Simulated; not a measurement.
# Ga3MoRu: what a guessed cell relaxes into

Aim: relax a trial structure of Ga3MoRu and see where it ends.

Program: an electronic-structure code. Level of theory: DFT PBE, scalar-relativistic, plane waves, PAW. These are calculated values, not measurements.

## Step 1: The structure to begin with

Symmetry: Pm-3m, No. 221, cubic system. Conventional cell: a = 4.476 Å, b = 4.476 Å, c = 4.476 Å, α = 90.00°, β = 90.00°, γ = 90.00°. Ga (site symmetry 4/mmm) is surrounded by 2 Mo at 2.24 Å. Mo (site symmetry m-3m) has 6 Ga at 2.24 Å in its first shell of neighbours. Around Ru (site symmetry m-3m) lie 12 Ga at 3.16 Å.

Coordinates:

```
Ga Mo Ru
1.0
     4.47559    0.00000    0.00000
     0.00000    4.47559    0.00000
     0.00000    0.00000    4.47559
Ga Mo Ru
3 1 1
Direct
  0.50000 0.00000 0.00000
  0.00000 0.50000 0.00000
  0.00000 0.00000 0.50000
  0.00000 0.00000 0.00000
  0.50000 0.50000 0.50000
```

Recipe of the guess: random cell by space group and Wyckoff sites (Pm-3m, No. 221). The dimensions are guesses.

## Step 2: A first look at the guess

Contents of input.yaml:

```yaml
crystal:
  lattice:
    - [4.47559073, 0.0, 0.0]
    - [0.0, 4.47559073, 0.0]
    - [0.0, 0.0, 4.47559073]
  atoms:
    - { symbol: Ga, position: [0.5, 0.0, 0.0] }
    - { symbol: Ga, position: [0.0, 0.5, 0.0] }
    - { symbol: Ga, position: [0.0, 0.0, 0.5] }
    - { symbol: Mo, position: [0.0, 0.0, 0.0] }
    - { symbol: Ru, position: [0.5, 0.5, 0.5] }
basis:
  ecutwfc: 420
kpoints:
  mp_grid: { grid: [4, 4, 4] }
hamiltonian:
  xc: pbe
scf:
  occupations: { method: gaussian, width: 0.1 }
  lower_state_search: "off"
output:
  forces: true
  stress: true
  eigenvalues: true
```

Run with:

```sh
$ dft run input.yaml --threads 1 --pin off --max-ram 2560MiB --backend cpu --events-out ev --progress --plain --runs-dir out
```

What it wrote (excerpt; [...] marks lines left out):

```text
[...]
SCF converged after 8 iterations
Free energy (F): -22176.895994 eV
[...]
E sigma→0 (E₀):  -22176.880310 eV
Entropy (-TS):   -0.031368 eV (-6.274 meV/atom)
Fermi energy:    12.548410 eV
[...]
--- Forces (eV/Å), atoms counted from 1 ---
  atom   1  Ga    -0.00000000    -0.00000000     0.00000000
  atom   2  Ga     0.00000000     0.00000000     0.00000000
  atom   3  Ga     0.00000000     0.00000000     0.00000000
  atom   4  Mo    -0.00000000    -0.00000000     0.00000000
  atom   5  Ru     0.00000000    -0.00000000     0.00000000
[...]
--- Stress (GPa, compression-positive) ---
       19.337087      -0.000000       0.000000
       -0.000000      19.337087       0.000000
        0.000000       0.000000      19.337087
  P = ⅓ Tr σ = 19.3371 GPa (193.371 kbar)
--- Band table (eV; the first three rows and the last of 10) ---
[...]
```

Wall time 5.5 s (1 thread of Intel Xeon at 2.50GHz (Skylake/Cascade Lake), shared host); peak memory 0.4 GiB.

From the probe: pressure 19.3 GPa, largest force 0.00 eV/Å, gap on this mesh none (metal). A guess like this is first relaxed loosely on the coarse mesh.

## Step 3: Coarse relaxation

input.yaml, as its differences from that of step 2:

```diff
@@ -24 +24,6 @@
   eigenvalues: true
+relax:
+  adjacent_minimum: "off"
+  f_tol: 0.04
+  max_steps: 70
+  cell: { stress_tol: 0.4 }
```

Run with:

```sh
$ dft run input.yaml --threads 1 --pin off --max-ram 2560MiB --backend cpu --events-out ev --progress --plain --runs-dir out
```

What it wrote:

```text
Warning: RAYON_NUM_THREADS=1 ignored (pool sized by the plan → 1); use --threads N
Engine: dft, x86_64-unknown-linux-gnu
Pseudopotentials: kind: paw
Pseudopotential: Ga, paw, valence charge 13, recommended cutoff 420 eV (normal), Ga.paw
Pseudopotential: Mo, paw, valence charge 14, recommended cutoff 420 eV (normal), Mo.paw
Pseudopotential: Ru, paw, valence charge 16, recommended cutoff 420 eV (normal), Ru.paw
Functional definition: PBE
  parameter kappa = 0.804
  parameter beta = 0.06672455060314922
  exchange = pbe_x(kappa = kappa, mu = beta*pi^2/3)
  correlation = pbe_c(beta = beta)
Crystal: 5 atoms, lattice volume = 89.650 Å³
Basis set: ecut = 420 eV, 1743 PW (Γ), exchange–correlation on 60×60×60 points (8 copies of the dense FFT grid, shifted against one another)
Bands: 42, of which v1, the nominal top of the filled ones, is band 35 counted from 1 (34 counted from 0)
Symmetry: 48 space group operations
Space group: Pm-3m (ITA 221), of the structure as read, at distance tolerance 4.5e-5 Å
k-points: 10 of 64
Non-local potential: Ga, projectors of the file, l = 0: 2, l = 1: 2, l = 2: 3, l = 3: 1
Non-local potential: Mo, projectors of the file, l = 0: 3, l = 1: 2, l = 2: 2, l = 3: 1
Non-local potential: Ru, projectors of the file, l = 0: 3, l = 1: 2, l = 2: 2, l = 3: 1
PAW form: soft (Blöchl's): semilocal exchange-correlation on the pseudo side does not see the compensation charge
PAW one-centre angular grid: Ga, 590 points (default); XC on 64 Gauss nodes
PAW one-centre angular grid: Mo, 590 points (default); XC on 64 Gauss nodes
PAW one-centre angular grid: Ru, 590 points (default); XC on 64 Gauss nodes
Initial density: superposition of atomic densities (neutral atoms: chi_scale 0, normalization atom), corrected by the library's trained network
Initial wavefunctions: pseudopotential atomic-orbital guess
Functional: x = pbe(κ = 0.804, μ = 0.2195149727645171), c = pbe(β = 0.06672455060314922)
SCF iter   1: F=—  HF=-22176.931246 eV  |F-HF|=—  |Δ(HF+E_count)|=         —  Δρ=1.60e-2  dr2=5.61e-1  ethr=1.77e-3  ⟨swp⟩=6.5  Hψ=1419  notcnv=0
preconditioner: auto → Kerker (q_TF=auto, 2.612 Å⁻¹)  [metal: Δε(μ)=0.068 eV  Ē_g=12.388 eV  σ=0.100 eV  W_gap=0.34  n_scr=26 (ndim 8)  ℏωp=28.6 eV  f_vac=0.000  D(μ)=6.55/eV (n_scr^D=80)]
SCF iter   2: F=—  HF=-22176.904920 eV  |F-HF|=—  |Δ(HF+E_count)|=   2.63e-2  Δρ=8.73e-3  dr2=1.40e-1  ethr=8.12e-4  ⟨swp⟩=1.0  Hψ=500  notcnv=0  defer=1
SCF iter   3: F=—  HF=-22176.896630 eV  |F-HF|=—  |Δ(HF+E_count)|=   8.29e-3  Δρ=1.89e-3  dr2=1.28e-3  ethr=2.03e-4  ⟨swp⟩=1.9  Hψ=438  notcnv=0  defer=1
SCF iter   4: F=—  HF=-22176.896092 eV  |F-HF|=—  |Δ(HF+E_count)|=   5.37e-4  Δρ=6.72e-4  dr2=2.46e-4  ethr=1.85e-6  ⟨swp⟩=2.0  Hψ=670  notcnv=0  defer=1
SCF iter   5: F=—  HF=-22176.895944 eV  |F-HF|=—  |Δ(HF+E_count)|=   1.48e-4  Δρ=2.88e-4  dr2=5.19e-5  ethr=3.56e-7  ⟨swp⟩=2.0  Hψ=576  notcnv=0  defer=1
SCF iter   6: F=—  HF=-22176.895994 eV  |F-HF|=—  |Δ(HF+E_count)|=   5.00e-5  Δρ=6.62e-5  dr2=3.94e-6  ethr=7.52e-8  ⟨swp⟩=2.0  Hψ=599  notcnv=0  defer=1
SCF iter   7: F=—  HF=-22176.895994 eV  |F-HF|=—  |Δ(HF+E_count)|=   1.95e-7  Δρ=1.29e-5  dr2=1.71e-7  ethr=5.72e-9  ⟨swp⟩=2.0  Hψ=659  notcnv=0  defer=1
SCF iter   8: F=-22176.895994 eV  HF=-22176.895994 eV  |F-HF|=1.57e-8  |Δ(HF+E_count)|=   6.57e-8  Δρ=4.61e-6  dr2=2.88e-8  ethr=1.45e-10  ⟨swp⟩=8.1  Hψ=1758  notcnv=0
SCF 1 converged in 8 iterations: F = -22176.895994 eV  dr2 = 2.88e-8
relax step   1: F+E_penalty+E_count = -22176.89599389 eV  Δ(F+E_penalty+E_count) = +0.000e0 eV  max|allowed force component| = 4.564e-29 eV/Å  Δτ_max = 0.0000 Å  P = +19.337 GPa  Ω = 89.650 Å³  (8 SCF iters, dr2 threshold 1.00e-7 eV, accepted)
Crystal: 5 atoms, lattice volume = 103.447 Å³
Basis set: ecut = 420 eV, 2007 PW (Γ), exchange–correlation on 60×60×60 points (8 copies of the dense FFT grid, shifted against one another)
Initial density: handed on by an earlier stage of this run
Initial wavefunctions: those handed on with the density
SCF iter   1: F=—  HF=-22178.336917 eV  |F-HF|=—  |Δ(HF+E_count)|=         —  Δρ=6.55e-2  dr2=1.27e1  ethr=3.10e-3  ⟨swp⟩=7.2  Hψ=1843  notcnv=0
preconditioner: auto → Resta (q_TF=auto, 2.550 Å⁻¹)  ε∞=6.0  [insulator: Δε(μ)=0.273 eV  Ē_g=11.832 eV  σ=0.100 eV  W_gap=0.77  n_scr=26 (ndim 8)  ℏωp=26.6 eV  f_vac=0.000  D(μ)=3.48/eV (n_scr^D=26)  ε∞_Penn≈6.0]
SCF iter   2: F=—  HF=-22177.801513 eV  |F-HF|=—  |Δ(HF+E_count)|=   5.35e-1  Δρ=1.74e-2  dr2=9.57e-1  ethr=3.10e-3  ⟨swp⟩=2.0  Hψ=527  notcnv=0  defer=5
preconditioner: auto → Kerker (q_TF=auto, 2.550 Å⁻¹)  [metal: Δε(μ)=0.028 eV  Ē_g=11.806 eV  σ=0.100 eV  W_gap=0.15  n_scr=26 (ndim 8)  ℏωp=26.6 eV  f_vac=0.000  D(μ)=6.31/eV (n_scr^D=80)]
SCF iter   3: F=—  HF=-22177.768085 eV  |F-HF|=—  |Δ(HF+E_count)|=   3.34e-2  Δρ=5.60e-3  dr2=8.86e-3  ethr=1.39e-3  ⟨swp⟩=1.1  Hψ=405  notcnv=0  defer=16
SCF iter   4: F=—  HF=-22177.770506 eV  |F-HF|=—  |Δ(HF+E_count)|=   2.42e-3  Δρ=1.62e-3  dr2=4.66e-3  ethr=1.28e-5  ⟨swp⟩=2.5  Hψ=803  notcnv=0  defer=16
SCF iter   5: F=—  HF=-22177.769279 eV  |F-HF|=—  |Δ(HF+E_count)|=   1.23e-3  Δρ=9.08e-4  dr2=2.15e-3  ethr=6.75e-6  ⟨swp⟩=2.0  Hψ=553  notcnv=0  defer=16
SCF iter   6: F=—  HF=-22177.769235 eV  |F-HF|=—  |Δ(HF+E_count)|=   4.43e-5  Δρ=1.98e-4  dr2=5.49e-5  ethr=3.12e-6  ⟨swp⟩=1.0  Hψ=403  notcnv=0  defer=16
SCF iter   7: F=—  HF=-22177.769055 eV  |F-HF|=—  |Δ(HF+E_count)|=   1.79e-4  Δρ=1.13e-4  dr2=3.10e-5  ethr=7.96e-8  ⟨swp⟩=2.3  Hψ=694  notcnv=0  defer=16
SCF iter   8: F=-22177.769055 eV  HF=-22177.769054 eV  |F-HF|=3.31e-8  |Δ(HF+E_count)|=   8.73e-7  Δρ=1.63e-5  dr2=2.86e-7  ethr=7.25e-10  ⟨swp⟩=9.4  Hψ=2208  notcnv=0
SCF 2 converged in 8 iterations: F = -22177.769055 eV  dr2 = 2.86e-7
relax step   2: F+E_penalty+E_count = -22177.76905453 eV  Δ(F+E_penalty+E_count) = -8.731e-1 eV  max|allowed force component| = 1.899e-29 eV/Å  Δτ_max = 0.0000 Å  P = +2.921 GPa  Ω = 103.447 Å³  energy of the carried Pulay correction = -4.639e-3 eV  (8 SCF iters, dr2 threshold 5.00e-7 eV, accepted)
Crystal: 5 atoms, lattice volume = 106.356 Å³
Basis set: ecut = 420 eV, 2103 PW (Γ), exchange–correlation on 60×60×60 points (8 copies of the dense FFT grid, shifted against one another)
iter 1 solved again at ethr=7.29e-4 eV; its pass at ethr=3.10e-3 eV (dr2=5.03e-1 eV) is discarded
SCF iter   1: F=—  HF=-22177.819045 eV  |F-HF|=—  |Δ(HF+E_count)|=         —  Δρ=1.28e-2  dr2=5.04e-1  ethr=7.29e-4  ⟨swp⟩=1.1  Hψ=2048  notcnv=0
preconditioner: auto → Kerker (q_TF=auto, 2.538 Å⁻¹)  [metal: Δε(μ)=0.044 eV  Ē_g=11.688 eV  σ=0.100 eV  W_gap=0.24  n_scr=26 (ndim 8)  ℏωp=26.2 eV  f_vac=0.000  D(μ)=6.39/eV (n_scr^D=80)]
SCF iter   2: F=—  HF=-22177.804898 eV  |F-HF|=—  |Δ(HF+E_count)|=   1.41e-2  Δρ=5.96e-3  dr2=1.20e-1  ethr=7.29e-4  ⟨swp⟩=1.0  Hψ=420  notcnv=0
preconditioner: auto → Resta (q_TF=auto, 2.538 Å⁻¹)  ε∞=6.0  [insulator: Δε(μ)=0.105 eV  Ē_g=11.689 eV  σ=0.100 eV  W_gap=0.51  n_scr=26 (ndim 8)  ℏωp=26.2 eV  f_vac=0.000  D(μ)=6.51/eV (n_scr^D=80)  ε∞_Penn≈6.0]
SCF iter   3: F=—  HF=-22177.800489 eV  |F-HF|=—  |Δ(HF+E_count)|=   4.41e-3  Δρ=1.05e-3  dr2=9.44e-4  ethr=1.74e-4  ⟨swp⟩=1.0  Hψ=420  notcnv=0
SCF iter   4: F=—  HF=-22177.800582 eV  |F-HF|=—  |Δ(HF+E_count)|=   9.24e-5  Δρ=2.58e-4  dr2=5.23e-5  ethr=1.37e-6  ⟨swp⟩=2.0  Hψ=662  notcnv=0
SCF iter   5: F=—  HF=-22177.800248 eV  |F-HF|=—  |Δ(HF+E_count)|=   3.34e-4  Δρ=8.54e-5  dr2=1.12e-5  ethr=7.58e-8  ⟨swp⟩=2.8  Hψ=912  notcnv=0
SCF iter   6: F=—  HF=-22177.800249 eV  |F-HF|=—  |Δ(HF+E_count)|=   1.50e-6  Δρ=3.90e-5  dr2=2.67e-6  ethr=1.62e-8  ⟨swp⟩=1.3  Hψ=474  notcnv=0
SCF iter   7: F=-22177.800250 eV  HF=-22177.800250 eV  |F-HF|=1.30e-8  |Δ(HF+E_count)|=   3.75e-8  Δρ=5.51e-6  dr2=2.04e-8  ethr=7.25e-10  ⟨swp⟩=3.3  Hψ=1859  notcnv=0
SCF 3 converged in 7 iterations: F = -22177.800250 eV  dr2 = 2.04e-8
relax step   3: F+E_penalty+E_count = -22177.80024953 eV  Δ(F+E_penalty+E_count) = -3.120e-2 eV  max|allowed force component| = 1.089e-28 eV/Å  Δτ_max = 0.0000 Å  P = +0.665 GPa  Ω = 106.356 Å³  energy of the carried Pulay correction = -5.534e-3 eV  (7 SCF iters, dr2 threshold 5.00e-7 eV, accepted)
Crystal: 5 atoms, lattice volume = 107.245 Å³
iter 1 solved again at ethr=6.04e-5 eV; its pass at ethr=3.10e-3 eV (dr2=4.17e-2 eV) is discarded
SCF iter   1: F=—  HF=-22177.803805 eV  |F-HF|=—  |Δ(HF+E_count)|=         —  Δρ=3.69e-3  dr2=4.25e-2  ethr=6.04e-5  ⟨swp⟩=2.0  Hψ=1666  notcnv=0
preconditioner: auto → Resta (q_TF=auto, 2.535 Å⁻¹)  ε∞=6.0  [insulator: Δε(μ)=0.119 eV  Ē_g=11.662 eV  σ=0.100 eV  W_gap=0.56  n_scr=26 (ndim 8)  ℏωp=26.1 eV  f_vac=0.000  D(μ)=6.64/eV (n_scr^D=80)  ε∞_Penn≈6.0]
SCF iter   2: F=—  HF=-22177.802530 eV  |F-HF|=—  |Δ(HF+E_count)|=   1.27e-3  Δρ=1.61e-3  dr2=8.61e-3  ethr=6.04e-5  ⟨swp⟩=1.0  Hψ=420  notcnv=0
SCF iter   3: F=—  HF=-22177.802220 eV  |F-HF|=—  |Δ(HF+E_count)|=   3.10e-4  Δρ=3.16e-4  dr2=7.13e-5  ethr=1.25e-5  ⟨swp⟩=1.0  Hψ=420  notcnv=0
SCF iter   4: F=—  HF=-22177.801922 eV  |F-HF|=—  |Δ(HF+E_count)|=   2.98e-4  Δρ=1.77e-4  dr2=1.50e-5  ethr=1.03e-7  ⟨swp⟩=2.1  Hψ=776  notcnv=0
SCF iter   5: F=—  HF=-22177.801908 eV  |F-HF|=—  |Δ(HF+E_count)|=   1.37e-5  Δρ=4.11e-5  dr2=1.26e-6  ethr=2.18e-8  ⟨swp⟩=2.1  Hψ=626  notcnv=0
SCF iter   6: F=-22177.801908 eV  HF=-22177.801908 eV  |F-HF|=6.84e-7  |Δ(HF+E_count)|=   1.91e-7  Δρ=2.43e-5  dr2=3.40e-7  ethr=7.25e-10  ⟨swp⟩=6.5  Hψ=2126  notcnv=0
SCF 4 converged in 6 iterations: F = -22177.801908 eV  dr2 = 3.40e-7
relax step   4: F+E_penalty+E_count = -22177.80190756 eV  Δ(F+E_penalty+E_count) = -1.658e-3 eV  max|allowed force component| = 4.339e-30 eV/Å  Δτ_max = 0.0000 Å  P = +0.034 GPa  Ω = 107.245 Å³  energy of the carried Pulay correction = -5.802e-3 eV  (6 SCF iters, dr2 threshold 5.00e-7 eV, accepted)
Basis set: ecut = 420 eV, 2103 PW (Γ), exchange–correlation on 64×64×64 points (8 copies of the dense FFT grid, shifted against one another)
Initial wavefunctions: pseudopotential atomic-orbital guess (no wavefunctions were taken with the density)
iter 1 solved again at ethr=2.84e-7 eV; its pass at ethr=3.10e-3 eV (dr2=1.96e-4 eV) is discarded
SCF iter   1: F=—  HF=-22177.789083 eV  |F-HF|=—  |Δ(HF+E_count)|=         —  Δρ=1.74e-3  dr2=1.00e-4  ethr=2.84e-7  ⟨swp⟩=3.0  Hψ=2423  notcnv=0
preconditioner: auto → Resta (q_TF=auto, 2.535 Å⁻¹)  ε∞=6.0  [insulator: Δε(μ)=0.144 eV  Ē_g=11.663 eV  σ=0.100 eV  W_gap=0.63  n_scr=26 (ndim 8)  ℏωp=26.1 eV  f_vac=0.000  D(μ)=6.76/eV (n_scr^D=80)  ε∞_Penn≈6.0]
SCF iter   2: F=—  HF=-22177.804083 eV  |F-HF|=—  |Δ(HF+E_count)|=   1.50e-2  Δρ=8.81e-4  dr2=2.35e-5  ethr=1.45e-7  ⟨swp⟩=2.0  Hψ=531  notcnv=0
SCF iter   3: F=—  HF=-22177.808995 eV  |F-HF|=—  |Δ(HF+E_count)|=   4.91e-3  Δρ=1.89e-4  dr2=1.83e-6  ethr=3.41e-8  ⟨swp⟩=2.0  Hψ=523  notcnv=0
SCF iter   4: F=—  HF=-22177.809217 eV  |F-HF|=—  |Δ(HF+E_count)|=   2.21e-4  Δρ=7.40e-6  dr2=1.00e-7  ethr=2.66e-9  ⟨swp⟩=2.0  Hψ=675  notcnv=0
SCF iter   5: F=—  HF=-22177.809217 eV  |F-HF|=—  |Δ(HF+E_count)|=   8.77e-9  Δρ=4.03e-6  dr2=1.73e-8  ethr=1.45e-10  ⟨swp⟩=2.0  Hψ=614  notcnv=0
SCF iter   6: F=—  HF=-22177.809217 eV  |F-HF|=—  |Δ(HF+E_count)|=   8.03e-9  Δρ=1.63e-6  dr2=4.72e-9  ethr=4.64e-12  ⟨swp⟩=4.1  Hψ=1443  notcnv=0
SCF iter   7: F=-22177.809217 eV  HF=-22177.809217 eV  |F-HF|=3.27e-10  |Δ(HF+E_count)|=  6.04e-10  Δρ=4.22e-7  dr2=1.61e-10  ethr=4.64e-12  ⟨swp⟩=4.0  Hψ=1244  notcnv=0
SCF 5 converged in 7 iterations: F = -22177.809217 eV  dr2 = 1.61e-10
relax step   5: F+E_penalty+E_count = -22177.80921662 eV  Δ(F+E_penalty+E_count) = -7.309e-3 eV  max|allowed force component| = 6.802e-30 eV/Å  Δτ_max = 0.0000 Å  P = +0.130 GPa  Ω = 107.245 Å³  stress off target by 1.30e-1 GPa  SCF on the basis re-selected at this cell (its energy is not comparable with the rows above)  (7 SCF iters)
basis re-selected at this cell: Δ(F+E_penalty+E_count) = -7.309e-3 eV, ΔP = +0.096 GPa vs the last step (what re-selecting the basis moved, of the pressure what is left beyond the Pulay correction that the steps carried, after the strain that the cell walked since its last selection, with what the two solves' SCF thresholds leave and, on support functions, any second-order correction that the steps lacked; it is no measure of the basis error at this ecutwfc). The dense FFT grid was sized anew with the basis: this SCF ran on 32×32×32 points, the steps before it on 30×30×30, so part of this shift can come from that change (see relax.cell in the input reference). This SCF's stress stands 1.30e-1 GPa from its target on what of the cell is left free (relax.cell.stress_tol is 4.00e-1 GPa) and its largest allowed force component is 6.80e-30 eV/Å (relax.f_tol is 4.00e-2 eV/Å): within both
SCF converged after 7 iterations
Free energy (F): -22177.809217 eV
Harris-Foulkes:  -22177.809217 eV  (|F-HF|=3.27e-10)
Internal energy: -22177.775442 eV  (E = F + TS)
E sigma→0 (E₀):  -22177.792329 eV
Entropy (-TS):   -0.033775 eV (-6.755 meV/atom)
Fermi energy:    9.790127 eV
--- Per-component energies (eV) ---
  E_band       = -529.725804
  E_kinetic    = 1301.571146
  E_local      = -9068.343120  (includes V_loc(G=0)·N_el)
  E_nonlocal   = 1763.596887
  E_hartree    = 3848.951819
  E_xc         = -576.695003
  E_vxc        = -635.124282  (∫ρ·V_xc dr)
  E_paw        = -12623.491921  (= ΣΔE_a)
  E_vpaw       = -1589.330001  (= ΣTr[D̂ρ^β])
  E_aug_tail   = -0.000593  (compensation charges beyond the density's cutoff)
  E_ewald      = -6823.364657
  E_smearing   = -0.033775  (= −TS)
  E_closure    = 0.000000  (closes the sum)
  Σ components = -22177.809217   (vs F -22177.809217, Δ=0.00e0)
--- Forces (eV/Å), atoms counted from 1 ---
  atom   1  Ga    -0.00000000     0.00000000     0.00000000
  atom   2  Ga     0.00000000    -0.00000000     0.00000000
  atom   3  Ga     0.00000000     0.00000000    -0.00000000
  atom   4  Mo     0.00000000     0.00000000     0.00000000
  atom   5  Ru     0.00000000     0.00000000     0.00000000
  max |Σ_I F_I| component: 8.06e-30 eV/Å
--- Stress (GPa, compression-positive) ---
        0.130200      -0.000000      -0.000000
       -0.000000       0.130200      -0.000000
       -0.000000      -0.000000       0.130200
  P = ⅓ Tr σ = 0.1302 GPa (1.302 kbar)
--- Band table (eV; the first three rows and the last of 10) ---
  k-point 0: bands = ["-61.8157", "-50.2562", "-31.8422", "-31.8422", "-31.8422", "-24.5069", "-24.5069", "-24.5069", "-4.7062", "-4.7062", "-4.6809", "-4.6487", "-4.6487", "-4.6487", "-4.5233", "-4.5233", "-4.4890", "-4.4890", "-4.4890", "-4.4514", "-4.4514", "-4.4514", "-4.4399", "1.3785", "4.7527", "4.7527", "8.9418", "8.9418", "8.9418", "8.9532", "8.9532", "8.9532", "9.2464", "9.2464", "9.9957", "9.9957", "9.9957", "11.7846", "13.6898", "13.6898", "13.6898", "14.0444"]
  k-point 1: bands = ["-61.8157", "-50.2559", "-31.8425", "-31.8422", "-31.8422", "-24.5168", "-24.5071", "-24.5071", "-4.7056", "-4.6900", "-4.6460", "-4.6237", "-4.6164", "-4.6164", "-4.5212", "-4.5120", "-4.4913", "-4.4898", "-4.4898", "-4.4740", "-4.4740", "-4.4514", "-4.4493", "1.7752", "4.4812", "4.8683", "8.0152", "8.5324", "8.5324", "8.7238", "8.7238", "8.8992", "9.0627", "9.3562", "9.8641", "10.6960", "10.6960", "11.8477", "13.5061", "14.0176", "14.0648", "14.1564"]
  k-point 2: bands = ["-61.8157", "-50.2557", "-31.8427", "-31.8422", "-31.8422", "-24.5267", "-24.5073", "-24.5073", "-4.7051", "-4.6884", "-4.6432", "-4.5577", "-4.5577", "-4.5518", "-4.5263", "-4.5263", "-4.5193", "-4.4948", "-4.4937", "-4.4872", "-4.4872", "-4.4647", "-4.4514", "2.4503", "3.8079", "4.9994", "7.7309", "8.3783", "8.3783", "8.4158", "8.4158", "8.5518", "9.2290", "9.4105", "9.6758", "10.8438", "11.3988", "11.3988", "13.3950", "13.9453", "13.9453", "14.0622"]
  k-point 9: bands = ["-61.8157", "-50.2547", "-31.8426", "-31.8426", "-31.8426", "-24.5275", "-24.5275", "-24.5275", "-4.5517", "-4.5517", "-4.5517", "-4.5484", "-4.5484", "-4.5484", "-4.5449", "-4.5449", "-4.5449", "-4.5377", "-4.4749", "-4.4749", "-4.4501", "-4.4501", "-4.4501", "4.9625", "4.9625", "4.9625", "6.7505", "6.7908", "6.7908", "6.7908", "7.9018", "7.9018", "9.4969", "9.4969", "9.8686", "9.8686", "9.8686", "10.4517", "12.2773", "12.2773", "12.2773", "17.2376"]
--- Relaxed structure (4 steps of the walk, 4 accepted, 1 SCFs on fresh bases) ---
  F+E_penalty+E_count = -22177.80921662 eV   max|allowed force component| = 6.802e-30 eV/Å   (the final SCF, on the basis selected at the relaxed cell)
  cell:  # Å, volume = 107.2448 Å³
    - [4.751077600823914, -8.185202263645752e-34, 1.0271626370065257e-33]
    - [-1.765435782354966e-34, 4.751077600823914, 6.419766481290785e-35]
    - [1.1555579666323415e-33, 6.419766481290785e-35, 4.751077600823914]
  atoms:
    - { symbol: Ga, position: [0.5, -1.0757965040043927e-36, 4.482485433547265e-37] }
    - { symbol: Ga, position: [-8.964970867546914e-36, 0.5, -1.3447456300912533e-36] }
    - { symbol: Ga, position: [-8.964970870292867e-37, -5.558281937473886e-36, 0.5] }
    - { symbol: Mo, position: [4.930733975670901e-36, 1.613694756290568e-36, 2.241242716824813e-36] }
    - { symbol: Ru, position: [0.5, 0.5, 0.5] }
```

Wall time 35 s (1 thread of Intel Xeon at 2.50GHz (Skylake/Cascade Lake), shared host); peak memory 0.43 GiB.

The steps of the relaxation:

| step | energy from step 1 (eV/cell) | largest force component (eV/Å) | pressure (GPa) | volume (Å³) |
| --- | --- | --- | --- | --- |
| 1 | 0.0000 | 0.0000 | 19.34 | 89.65 |
| 2 | -0.8731 | 0.0000 | 2.92 | 103.45 |
| 3 | -0.9043 | 0.0000 | 0.66 | 106.36 |
| 4 | -0.9059 | 0.0000 | 0.03 | 107.24 |
| 5 | -0.9132 | 0.0000 | 0.13 | 107.24 |

Step 1 is the start. Step 5 repeats the geometry before it on a plane-wave basis chosen anew for that cell, so its energy need not be comparable with the rows above.

|  | before | after | change |
| --- | --- | --- | --- |
| a (Å) | 4.476 | 4.751 | +6.2 % |
| b (Å) | 4.476 | 4.751 | +6.2 % |
| c (Å) | 4.476 | 4.751 | +6.2 % |
| volume (Å³/atom) | 17.93 | 21.45 | +19.6 % |
| shortest distance (Å) | 2.238 | 2.376 | +6.2 % |
| space group (0.01 Å) | Pm-3m | Pm-3m | same |

The run keeps the 48 symmetry operations of the start, so it could not have lowered the symmetry.

(Part 1 of 2 ends here.)
